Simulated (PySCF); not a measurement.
# C₈H₉FO: NMR shifts in solvents

Aim: compute the NMR shifts of C₈H₉FO (`COCc1ccc(F)cc1`), and see what a dielectric continuum does where one was used.

Computed with PySCF 2.14.0, with density-fitted response routines of our own, on a single molecule, in the gas phase or a continuum. Atoms are numbered from 0 throughout.

**1. Starting geometry**

19 atoms, charge 0, multiplicity 1; geometry from: GFN2-xTB.

Bonds of the start (Å): C0–O1 1.41, O1–C2 1.41, C2–C3 1.51, C3–C4 1.39, C4–C5 1.38, C5–C6 1.38, C6–F7 1.35, C6–C8 1.38, C8–C9 1.38, C9–C3 1.39, C0–H10 1.10, C0–H11 1.10, C0–H12 1.09, C2–H13 1.10, C2–H14 1.10, C4–H15 1.08, C5–H16 1.08, C8–H17 1.08, C9–H18 1.08.

**2. Geometry optimisation at PBE0-D3(BJ)/def2-SVP**

Job settings and geometry (Å):

```
{"job": {"xc": "PBE0", "basis": "def2-SVP", "d3": "d3bj", "grid": 1, "kind": "geom"}, "charge": 0, "multiplicity": 1}
C      2.487361     1.076273     0.102862
O      2.205520     0.005372     0.969378
C      1.413026    -0.997985     0.377861
C     -0.010284    -0.564837     0.112618
C     -0.669335    -0.938048    -1.050966
C     -1.976962    -0.546326    -1.277969
C     -2.611696     0.231449    -0.327417
F     -3.886682     0.620369    -0.543159
C     -1.977650     0.624296     0.837180
C     -0.674263     0.217122     1.051017
H      3.030216     0.730714    -0.785832
H      1.573145     1.587363    -0.219998
H      3.112558     1.769540     0.661612
H      1.415402    -1.823460     1.098088
H      1.877213    -1.350726    -0.556223
H     -0.159410    -1.541864    -1.787322
H     -2.501121    -0.831947    -2.176171
H     -2.503214     1.231847     1.556722
H     -0.153629     0.510098     1.950259
```

Launch:

```
$ OMP_NUM_THREADS=1 python probes_run.py task.json out
```

This one command runs all jobs of the session in turn.

What it wrote:

```text
step   0  E = -484.43204039  max force = 0.018583
step   1  E = -484.43364271  max force = 0.003281
step   2  E = -484.43368248  max force = 0.000838
step   3  E = -484.43368167  max force = 0.000673
step   4  E = -484.43369040  max force = 0.000246
optimisation converged
```

It took 87 s on 1 thread of Arm Neoverse V1, shared host; peak memory 0.77 GiB.

Step by step:

```csv
step,energy from step 0 (eV),largest force component (eV/Å)
0,0.0000,0.9556
1,-0.0436,0.1687
2,-0.0447,0.0431
3,-0.0447,0.0346
4,-0.0449,0.0126
```

Distances of close pairs at the start and the end, largest changes first:

```csv
bond,before (Å),after (Å),change (Å)
C6–F7,1.350,1.333,-0.017
C4–H15,1.080,1.094,+0.014
C8–H17,1.078,1.092,+0.013
C9–H18,1.080,1.093,+0.013
C5–H16,1.078,1.091,+0.013
O1–C2,1.409,1.397,-0.012
C0–H12,1.088,1.099,+0.011
C0–H10,1.097,1.108,+0.011
```

The final coordinates are the input of the step that follows.

```csv
at the end point,value
point group (found at 0.08 Å tolerance),C1
"rotational constants (GHz, main isotopes)","3.465, 0.706, 0.648"
dipole moment (D),1.37
```

**3. Shielding tensors: PBE0/pcSseg-1 in acetone**

Job settings and geometry (Å):

```
{"job": {"kind": "nmr", "xc": "PBE0", "basis": "pcSseg-1", "solvent": "acetone", "pop": true}, "charge": 0, "multiplicity": 1}
C      3.190977     1.440440     0.220783
O      2.821910     0.354631     1.019513
C      2.029126    -0.587039     0.358743
C      0.625284    -0.107923     0.068565
C     -0.040485    -0.469476    -1.104709
C     -1.350803    -0.058769    -1.344036
C     -1.988626     0.733397    -0.398265
F     -3.238900     1.138591    -0.621747
C     -1.349095     1.120127     0.774496
C     -0.044377     0.692629     1.000710
H      3.771323     1.115426    -0.665215
H      2.317031     2.017016    -0.136047
H      3.823336     2.101580     0.829208
H      1.988167    -1.464914     1.024910
H      2.507065    -0.920317    -0.585154
H      0.472339    -1.083400    -1.850638
H     -1.881856    -0.335229    -2.256578
H     -1.881145     1.747409     1.492128
H      0.479290     0.989249     1.912691
```

Method: GIAO PBE0/pcSseg-1 NMR shielding, non-relativistic, IEF-PCM acetone.

What it wrote:

```text
coarse grid: 16440 points
cycle   1  E = -484.5677520705  dE =  1.602e+00  |g| = 6.506e-01  |ddm| = 4.124e+00
cycle   2  E = -484.5163891012  dE =  5.136e-02  |g| = 8.626e-01  |ddm| = 1.368e+00
cycle   3  E = -484.6458140184  dE = -1.294e-01  |g| = 8.420e-02  |ddm| = 8.374e-01
cycle   4  E = -484.6471127812  dE = -1.299e-03  |g| = 3.108e-02  |ddm| = 8.990e-02
cycle   5  E = -484.6473261703  dE = -2.134e-04  |g| = 8.720e-03  |ddm| = 3.159e-02
cycle   6  E = -484.6473421608  dE = -1.599e-05  |g| = 3.506e-03  |ddm| = 1.010e-02
cycle   7  E = -484.6473450938  dE = -2.933e-06  |g| = 6.749e-04  |ddm| = 3.690e-03
final grid: 160824 points
cycle   8  E = -484.7239331907  dE = -4.562e-05  |g| = 1.182e-02  |ddm| = 4.964e-02
cycle   9  E = -484.7239124549  dE =  2.074e-05  |g| = 1.629e-02  |ddm| = 2.321e-02
cycle  10  E = -484.7239611988  dE = -4.874e-05  |g| = 1.525e-03  |ddm| = 1.387e-02
cycle  11  E = -484.7239616865  dE = -4.878e-07  |g| = 1.940e-04  |ddm| = 1.555e-03
cycle  12  E = -484.7239616916  dE = -5.024e-09  |g| = 1.266e-04  |ddm| = 2.450e-04
cycle  13  E = -484.7239616951  dE = -3.516e-09  |g| = 2.721e-05  |ddm| = 1.338e-04
cycle  14  E = -484.7239616953  dE = -1.705e-10  |g| = 7.007e-06  |ddm| = 2.964e-05
converged SCF energy = -484.7239616953

GIAO shielding tensors (ppm)
atom      isotropic    diamagn.    paramagn.     s11        s22        s33       span
  0 C      128.063     245.127    -117.064     93.772    108.947    181.472     87.700
  1 O      318.666     394.519     -75.852    287.103    319.178    349.719     62.616
  2 C      110.133     242.325    -132.192     82.329     98.275    149.794     67.465
  3 C       43.425     264.872    -221.447    -54.841     15.674    169.442    224.283
  4 C       49.222     252.653    -203.431    -54.032     36.001    165.696    219.728
  5 C       64.057     256.582    -192.525    -21.781     47.342    166.611    188.393
  6 C       15.036     256.048    -241.011    -72.887     32.666     85.331    158.218
  7 F      297.486     477.981    -180.495    224.856    298.749    368.853    143.997
  8 C       63.474     256.538    -193.064    -22.891     46.427    166.886    189.777
  9 C       50.203     252.775    -202.572    -55.223     27.870    177.962    233.185
 10 H       28.302      27.446       0.856     25.090     25.186     34.629      9.539
 11 H       28.185      30.229      -2.044     23.699     28.348     32.508      8.809
 12 H       27.688      26.718       0.970     23.843     25.000     34.221     10.377
 13 H       26.280      28.658      -2.378     22.220     26.167     30.453      8.232
 14 H       27.112      30.807      -3.695     21.697     28.136     31.503      9.806
 15 H       23.740      32.747      -9.006     19.949     23.669     27.604      7.655
 16 H       23.919      29.543      -5.625     20.243     24.838     26.676      6.433
 17 H       23.827      29.547      -5.720     20.080     24.679     26.723      6.643
 18 H       23.412      32.716      -9.304     19.299     22.223     28.713      9.415
```

Wall time 39 s (1 thread of Arm Neoverse V1, shared host); peak memory 1.1 GiB.

Shifts follow as δ = σ(reference) − σ, with reference shieldings (ppm) from runs at the same level and on the same kind of geometry: 1H TMS 31.24, 13C TMS 185.4, 19F CFCl3 180.4, 17O H2O 342.8. The references are single molecules in the same continuum, so shifts against H2O, NH3, PH3, H3PO4 or CFCl3 are not on the usual liquid scales and can be off by tens of ppm. Atoms listed in one row are averaged.

```csv
atoms,environment,σ (ppm),δ (ppm)
C6,aromatic carbon bearing fluorine,15.0,170.4
C3,substituted aromatic carbon,43.4,142.0
"C4, C9",aromatic CH,49.7,135.7
"C5, C8",aromatic CH,63.8,121.7
C2,"sp3 CH2 bonded to O, on an aromatic ring",110.1,75.3
C0,methyl carbon bonded to O,128.1,57.4
"H15, H18",hydrogen on an aromatic CH,23.58,7.66
"H16, H17",hydrogen on an aromatic CH,23.87,7.37
"H13, H14","hydrogen on an sp3 CH2 bonded to O, on an aromatic ring",26.70,4.55
"H10, H11, H12",hydrogen on a methyl carbon bonded to O,28.06,3.18
O1,ether oxygen,318.7,24.1
F7,aryl fluorine,297.5,-117.1
```

Charges from the same density, by scheme (e):

```csv
atoms,Mulliken,IAO,Hirshfeld,ESP fit
C0,-0.05,-0.20,-0.04,-0.18
O1,-0.53,-0.40,-0.15,-0.32
C2,0.23,-0.06,0.00,-0.11
C3,-0.41,-0.03,-0.01,0.04
"C4, C9",-0.01,-0.15,-0.05,-0.12
"C5, C8",-0.15,-0.20,-0.07,-0.37
C6,0.31,0.28,0.08,0.41
F7,-0.29,-0.27,-0.09,-0.22
```

Mayer bond orders: C0–O1 0.92, O1–C2 0.95, C2–C3 1.02, C3–C4 1.41, C4–C5 1.42, C5–C6 1.43, C6–F7 0.89, C6–C8 1.42, C8–C9 1.43, C9–C3 1.38.

Ring of atoms C3, C4, C5, C6, C8, C9: NICS(0) -9.8, NICS(1) -11.3, NICS(1)zz -27.5 ppm (means of both faces).

**4. Nuclear shieldings: PBE0/pcSseg-1 in tetrahydrofuran**

Same as in step 3 but for these lines:

```diff
@@ -1,2 +1,2 @@
-{"job": {"kind": "nmr", "xc": "PBE0", "basis": "pcSseg-1", "solvent": "acetone", "pop": true}, "charge": 0, "multiplicity": 1}
+{"job": {"kind": "nmr", "xc": "PBE0", "basis": "pcSseg-1", "solvent": "tetrahydrofuran", "pop": false}, "charge": 0, "multiplicity": 1}
 C      3.190977     1.440440     0.220783
```

Level: GIAO PBE0/pcSseg-1 NMR shielding, non-relativistic, IEF-PCM tetrahydrofuran.

What it wrote:

```text
coarse grid: 16440 points
cycle   1  E = -484.5661657756  dE =  1.604e+00  |g| = 6.523e-01  |ddm| = 4.125e+00
cycle   2  E = -484.5132526430  dE =  5.291e-02  |g| = 8.684e-01  |ddm| = 1.385e+00
cycle   3  E = -484.6447467717  dE = -1.315e-01  |g| = 8.588e-02  |ddm| = 8.513e-01
cycle   4  E = -484.6460973346  dE = -1.351e-03  |g| = 3.206e-02  |ddm| = 9.298e-02
cycle   5  E = -484.6463241234  dE = -2.268e-04  |g| = 9.247e-03  |ddm| = 3.335e-02
cycle   6  E = -484.6463424032  dE = -1.828e-05  |g| = 3.714e-03  |ddm| = 1.104e-02
cycle   7  E = -484.6463457128  dE = -3.310e-06  |g| = 7.123e-04  |ddm| = 3.937e-03
final grid: 160824 points
cycle   8  E = -484.7229416540  dE = -4.542e-05  |g| = 1.185e-02  |ddm| = 4.955e-02
cycle   9  E = -484.7229202553  dE =  2.140e-05  |g| = 1.641e-02  |ddm| = 2.344e-02
cycle  10  E = -484.7229697748  dE = -4.952e-05  |g| = 1.539e-03  |ddm| = 1.412e-02
cycle  11  E = -484.7229702733  dE = -4.985e-07  |g| = 2.044e-04  |ddm| = 1.586e-03
cycle  12  E = -484.7229702789  dE = -5.565e-09  |g| = 1.343e-04  |ddm| = 2.621e-04
cycle  13  E = -484.7229702830  dE = -4.094e-09  |g| = 2.723e-05  |ddm| = 1.424e-04
cycle  14  E = -484.7229702832  dE = -1.747e-10  |g| = 7.162e-06  |ddm| = 3.066e-05
converged SCF energy = -484.7229702832

GIAO shielding tensors (ppm)
atom      isotropic    diamagn.    paramagn.     s11        s22        s33       span
  0 C      128.030     245.128    -117.098     93.748    108.996    181.345     87.597
  1 O      317.857     394.330     -76.473    285.820    318.704    349.045     63.225
  2 C      110.019     242.280    -132.261     82.143     98.266    149.648     67.504
  3 C       43.625     264.847    -221.223    -54.569     16.041    169.402    223.972
  4 C       49.437     252.781    -203.344    -53.941     36.861    165.392    219.333
  5 C       64.117     256.605    -192.488    -21.780     47.687    166.444    188.225
  6 C       14.967     255.913    -240.946    -72.902     32.303     85.501    158.403
  7 F      296.676     477.899    -181.224    223.558    297.939    368.530    144.972
  8 C       63.420     256.608    -193.188    -23.078     46.631    166.706    189.784
  9 C       50.186     252.769    -202.583    -55.264     27.906    177.915    233.179
 10 H       28.337      27.482       0.855     25.127     25.230     34.655      9.528
 11 H       28.185      30.235      -2.050     23.704     28.356     32.495      8.791
 12 H       27.695      26.733       0.963     23.855     25.015     34.216     10.361
 13 H       26.280      28.654      -2.374     22.229     26.169     30.442      8.213
 14 H       27.165      30.846      -3.681     21.759     28.202     31.534      9.774
 15 H       23.796      32.802      -9.006     20.031     23.696     27.661      7.630
 16 H       23.958      29.569      -5.611     20.294     24.862     26.718      6.424
 17 H       23.858      29.579      -5.721     20.128     24.685     26.761      6.633
 18 H       23.422      32.713      -9.291     19.314     22.227     28.726      9.412
```

Run time: 38 s. Hardware: 1 thread of Arm Neoverse V1, shared host; peak memory 1.2 GiB.

This run: δ C6 170.3, C3 141.7, C4 135.5, C5 121.5, H15 7.63, H16 7.34 ppm (means over like atoms).

**5. Run by run: NMR shifts**

Shifts (ppm) of some atoms, chosen among heavy atoms and hydrogens apart, means over like atoms, with basis size and wall time:

```csv
run,C3,C4,C5,H15,H16,O1,F7,functions,time
PBE0/pcSseg-1 in acetone,142.0,135.7,121.7,7.66,7.37,24.1,-117.1,215,39 s
PBE0/pcSseg-1 in tetrahydrofuran,141.7,135.5,121.5,7.63,7.34,23.9,-116.7,215,38 s
```

The continuum's effect on the ground state:

```csv
solvent,ε,polarisation energy (Eh),μ (D)
tetrahydrofuran,7.43,-0.0067,1.86
acetone,20.49,-0.0079,1.94
```

**6. What came out**

| quantity | value |
| --- | --- |
| point group | C1 |
| rotational constants (main isotopes) | 3.46, 0.71, 0.65 GHz |
| 13C shifts against TMS (PBE0/pcSseg-1, acetone, means over atoms taken as alike) | 170.4, 142.0, 135.7, 121.7, 75.3, 57.4 ppm |
| 1H shifts against TMS (PBE0/pcSseg-1, acetone, means over atoms taken as alike) | 7.66, 7.37, 4.55, 3.18 ppm |
| 17O shifts against H2O (PBE0/pcSseg-1, acetone) | 24.1 ppm |
| 19F shifts against CFCl3 (PBE0/pcSseg-1, acetone) | -117.1 ppm |
| range of the shift of F7 | -117.1 to -116.7 ppm |

In words: The optimisation took 4 steps and gained 0.045 eV; among the close pairs (by a distance rule), C6–F7 changed most, from 1.350 to 1.333 Å. NICS(1)zz of -28 ppm above the planar ring from C3 marks a diatropic (aromatic) ring current. In ppm, F7 moves most: its shift spreads over 0.4 ppm, from -117.1 (PBE0/pcSseg-1 in acetone) to -116.7 (PBE0/pcSseg-1 in tetrahydrofuran). The continuum holds electrostatics alone: no hydrogen bonds to the solvent, and the gas-phase geometry is kept.
